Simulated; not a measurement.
# LaSb: restoring forces

LaSb is deformed so: atom 1 (La) moved by (0.200, 0.000, 0.000) Å. What stress and forces result, by LAPW, PAW and all-electron datasets made for the crystal?

Method: DFT PBE, scalar-relativistic.

1 further run of the same task is left out (set aside as unsound or not needed).

**1. The starting structure**

It takes space group Fm-3m (No. 225, cubic). Conventional cell: a = 6.551 Å, b = 6.551 Å, c = 6.551 Å, α = 90.00°, β = 90.00°, γ = 90.00°. La (site symmetry m-3m) has 6 Sb at 3.28 Å as nearest neighbours. Sb (site symmetry m-3m) is surrounded by 6 La at 3.28 Å.

Structure file:

```
CELL_PARAMETERS angstrom
0.00000 3.27528 3.27528
3.27528 0.00000 3.27528
3.27528 3.27528 0.00000
ATOMIC_POSITIONS crystal
La 0.00000 0.00000 0.00000
Sb 0.50000 0.50000 0.50000
```

Atoms are numbered in the order of the input: La1, Sb2.

**2. The deformed structure**

Space group Fm-3m before, I4mm after.

**3. Full-potential LAPW**

File input.yaml:

```yaml
crystal:
  lattice:
    - [0.0, 3.2752832228, 3.2752832228]
    - [3.2752832228, 0.0, 3.2752832228]
    - [3.2752832228, 3.2752832228, 0.0]
  atoms:
    - { symbol: La, position: [-0.0305317108, 0.0305317108, 0.0305317108] }
    - { symbol: Sb, position: [0.5, 0.5, 0.5] }
kpoints:
  mp_grid: { grid: [11, 11, 11] }
scf:
  occupations: { method: fermi_dirac, width: 0.03 }
hamiltonian:
  xc: pbe
  pseudopotentials: { kind: all_electron, lapw: { basis_error: 0.0005 } }
output:
  forces: true
  stress: true
  eigenvalues: true
```

Command:

```sh
> dft run input.yaml --threads 1 --pin off --max-ram 2048MiB --backend cpu --events-out ev --progress --plain --runs-dir out
```

The log of the run, shortened:

```text
LAPW: plane waves up to 7.234 Å⁻¹, error target 5.0e-4 eV per atom; small_component_spin mean_spin; Sb in spheres of 1.581 Å, 23 of its electrons in bands, Dirac shells []; La in spheres of 1.494 Å, 29 of its electrons in bands, Dirac shells []
[...]
Pseudopotentials: kind: all_electron
Pseudopotential: La, LAPW, valence charge 29, Koelling and Harmon's equation, gaussian nucleus
Pseudopotential: Sb, LAPW, valence charge 23, Koelling and Harmon's equation, gaussian nucleus
Functional definition: PBE
[...]
Crystal: 2 atoms, lattice volume = 70.271 Å³
Basis set: ecut = 199.3711846101056 eV, 459 PW (Γ), exchange–correlation at level 2
Bands: 32, of which v1, the nominal top of the filled ones, is band 26 counted from 1 (25 counted from 0)
Symmetry: 8 space group operations
Space group: I4mm (ITA 107), of the structure as read, at distance tolerance 4.1e-5 Å
k-points: 126 of 1331 (time reversal used)
[...]
SCF iter   1: F=—  HF=-407478.936637 eV  |F-HF|=—  |Δ(HF+E_count)|=         —  Δρ=1.65e-2  dr2=4.28e-1  ethr=8.23e-4  ⟨swp⟩=2.0  Hψ=26145  notcnv=0
[...]
the basis was enlarged: its passes take 225.6 KiB over the memory plan, 1 of 1 planned eigensolver slots
[...]
SCF iter   7: F=-407478.877836 eV  HF=-407478.877836 eV  |F-HF|=2.39e-8  |Δ(HF+E_count)|=   1.65e-6  Δρ=7.25e-6  dr2=2.74e-8  ethr=1.08e-9  ⟨swp⟩=3.0  Hψ=13242  notcnv=0
[...]
SCF converged after 7 iterations
Free energy (F): -407478.877836 eV
[...]
E sigma→0 (E₀):  -407478.877660 eV
Entropy (-TS):   -0.000353 eV (-0.176 meV/atom)
Fermi energy:    12.062184 eV
[...]
--- Forces (eV/Å), atoms counted from 1 ---
  atom   1  La    -0.75575717    -0.00000000     0.00000000
  atom   2  Sb     0.75576843     0.00000000     0.00000000
[...]
--- Stress (GPa, compression-positive) ---
        2.061740       0.000000       0.000000
        0.000000      -0.208691       0.000000
        0.000000       0.000000      -0.208691
  P = ⅓ Tr σ = 0.5481 GPa (5.481 kbar)
--- Band table (eV; the first three rows and the last of 126) ---
[...]
```

Run time: 53 s. Hardware: 1 thread, shared host.

Result: pressure 0.55 GPa; no gap; largest force 0.756 eV/Å.

**4. Frozen-core PAW**

input.yaml, as its differences from that of step 3:

```diff
@@ -14,3 +14,3 @@
   xc: pbe
-  pseudopotentials: { kind: all_electron, lapw: { basis_error: 0.0005 } }
+  pseudopotentials: { kind: paw }
 output:
@@ -19 +19,2 @@
   eigenvalues: true
+  efg: { contact_densities: true }
```

Command:

```sh
> dft run input.yaml --threads 1 --pin off --max-ram 2048MiB --backend cpu --events-out ev --progress --plain --runs-dir out
```

The log of the run, shortened:

```text
Sb, La: output.efg is read without spin–orbit coupling, which moves field gradients at and beside such atoms by some per cent and up to a factor of two; PAW files take it under magnetization.noncollinear and magnetization.spin_orbit
[...]
Pseudopotentials: kind: paw
Pseudopotential: La, paw, valence charge 11, recommended cutoff 420 eV (normal)
Pseudopotential: Sb, paw, valence charge 15, recommended cutoff 420 eV (normal)
[... 1 set-up line as earlier in the session ...]
[...]
Crystal: 2 atoms, lattice volume = 70.271 Å³
Basis set: ecut = 420 eV, 1363 PW (Γ), exchange–correlation on 64×64×64 points (8 copies of the dense FFT grid, shifted against one another)
Bands: 17, of which v1, the nominal top of the filled ones, is band 13 counted from 1 (12 counted from 0)
[... 2 set-up lines as earlier in the session ...]
[...]
  atom   1  La    -0.75566243     0.00000000     0.00000000
  atom   2  Sb     0.75561323    -0.00000000     0.00000000
[...]
--- Stress (GPa, compression-positive) ---
        2.044118       0.000000       0.000000
        0.000000      -0.226203       0.000000
        0.000000       0.000000      -0.226203
  P = ⅓ Tr σ = 0.5306 GPa (5.306 kbar)
--- PAW observables at the nuclei: V_zz in 10²¹ V/m², potentials from the cell's mean, atoms counted from 1 ---
  atom   1  La V_zz =    -1.210448   η = 0.0000   by run symmetry: allowed
            electrostatic potential = -9874.209538 V   contact ρ = 2247068.964199 e/Å³
  atom   2  Sb V_zz =    -2.135386   η = 0.0000   by run symmetry: allowed
            electrostatic potential = -8410.835340 V   contact ρ = 1350060.655440 e/Å³
--- Band table (eV; the first three rows and the last of 126) ---
  k-point 0: bands = ["-23.2910", "-18.3333", "-18.3313", "-18.3061", "-18.3053", "-18.3053", "-6.9197", "-6.9032", "-6.9032", "0.4442", "9.3470", "9.3470", "9.3561", "10.6040", "10.7007", "10.7007", "11.1690"]
[...]
```

Wall time 13 s (1 thread, shared host).

In short: pressure 0.53 GPa; no gap; largest force 0.756 eV/Å; Vzz La1 -1.21 (η = 0.00), Sb2 -2.14 (η = 0.00) (10²¹ V/m²).

**5. Datasets made for this crystal**

input.yaml, as its differences from that of step 4:

```diff
@@ -14,3 +14,3 @@
   xc: pbe
-  pseudopotentials: { kind: paw }
+  pseudopotentials: { kind: all_electron, datasets: crystal }
 output:
```

Command:

```sh
> dft run input.yaml --threads 1 --pin off --max-ram 2048MiB --backend cpu --events-out ev --progress --plain --runs-dir out
```

The log of the run, shortened:

```text
[...]
Sb, La: output.efg is read without spin–orbit coupling, which moves field gradients at and beside such atoms by some per cent and up to a factor of two; PAW files take it under magnetization.noncollinear and magnetization.spin_orbit
[...]
[... 1 set-up line as earlier in the session ...]
Pseudopotential: La, paw, valence charge 11, recommended cutoff 260 eV (normal), Koelling and Harmon's equation, gaussian nucleus
Pseudopotential: Sb, paw, valence charge 15, recommended cutoff 260 eV (normal), Koelling and Harmon's equation, gaussian nucleus
[... 1 set-up line as earlier in the session ...]
[...]
Crystal: 2 atoms, lattice volume = 70.271 Å³
Basis set: ecut = 260 eV, 645 PW (Γ), exchange–correlation on 50×50×50 points (8 copies of the dense FFT grid, shifted against one another)
Bands: 17, of which v1, the nominal top of the filled ones, is band 13 counted from 1 (12 counted from 0)
[...]
--- Forces (eV/Å), atoms counted from 1 ---
  atom   1  La    -0.75569741    -0.00000000     0.00000000
  atom   2  Sb     0.75586900     0.00000000     0.00000000
[...]
--- Stress (GPa, compression-positive) ---
        2.061283       0.000000       0.000000
        0.000000      -0.209420       0.000000
        0.000000       0.000000      -0.209420
  P = ⅓ Tr σ = 0.5475 GPa (5.475 kbar)
--- PAW observables at the nuclei: V_zz in 10²¹ V/m², potentials from the cell's mean, atoms counted from 1 ---
  atom   1  La V_zz =    -1.238209   η = 0.0000   by run symmetry: allowed
            electrostatic potential = -9874.354171 V   contact ρ = 2246641.470642 e/Å³
  atom   2  Sb V_zz =    -2.117907   η = 0.0000   by run symmetry: allowed
            electrostatic potential = -8410.789575 V   contact ρ = 1349945.742361 e/Å³
--- Band table (eV; the first three rows and the last of 126) ---
  k-point 0: bands = ["-20.5606", "-15.6092", "-15.6068", "-15.5818", "-15.5813", "-15.5813", "-4.1912", "-4.1744", "-4.1744", "3.1718", "12.0772", "12.0772", "12.0861", "13.3313", "13.4299"]
[...]
```

Wall time 35 s (1 thread, shared host).

This run gives: pressure 0.55 GPa; no gap; largest force 0.756 eV/Å; Vzz La1 -1.24 (η = 0.00), Sb2 -2.12 (η = 0.00) (10²¹ V/m²).

**6. Side by side**

Stress (GPa, compression positive):

| method | xx | yy | zz | yz | xz | xy |
| --- | --- | --- | --- | --- | --- | --- |
| LAPW | 2.06 | -0.21 | -0.21 | 0.00 | 0.00 | 0.00 |
| PAW | 2.04 | -0.23 | -0.23 | 0.00 | 0.00 | 0.00 |
| crystal datasets | 2.06 | -0.21 | -0.21 | 0.00 | 0.00 | 0.00 |

Forces (eV/Å):

| atom | LAPW x | LAPW y | LAPW z | PAW x | PAW y | PAW z | crystal datasets x | crystal datasets y | crystal datasets z |
| --- | --- | --- | --- | --- | --- | --- | --- | --- | --- |
| La1 | -0.756 | 0.000 | 0.000 | -0.756 | 0.000 | 0.000 | -0.756 | 0.000 | 0.000 |
| Sb2 | 0.756 | 0.000 | 0.000 | 0.756 | 0.000 | 0.000 | 0.756 | 0.000 | 0.000 |

| method | pressure (GPa) | largest force (eV/Å) | Vzz La1 (10²¹ V/m²) | Vzz Sb2 (10²¹ V/m²) | SCF cycles, all passes | time |
| --- | --- | --- | --- | --- | --- | --- |
| LAPW | 0.55 | 0.756 | – | – | 7 | 53 s |
| PAW | 0.53 | 0.756 | -1.21 | -2.14 | 6 | 13 s |
| crystal datasets | 0.55 | 0.756 | -1.24 | -2.12 | 8 | 35 s |

**7. What came out**

| quantity | value |
| --- | --- |
| pressure | LAPW 0.55, PAW 0.53, crystal datasets 0.55 GPa |
| largest shear or deviatoric stress (LAPW) | 1.51 GPa |
| force on La1 along the move | -0.756 eV/Å |

What this shows: The force on La1 points against the move, a stiffness of 3.78 eV/Å² with all periodic images moving together. No run of the undeformed cell stands beside it, so the pressure holds what the given cell had before the change. PAW: stress within 0.02 GPa of LAPW, forces within 1 meV/Å. Crystal datasets: stress within 0.01 GPa of LAPW, forces within 1 meV/Å. Spin-orbit coupling is left out, though the cell holds La; in elements this heavy it can shift bands and gaps by tenths of an eV.
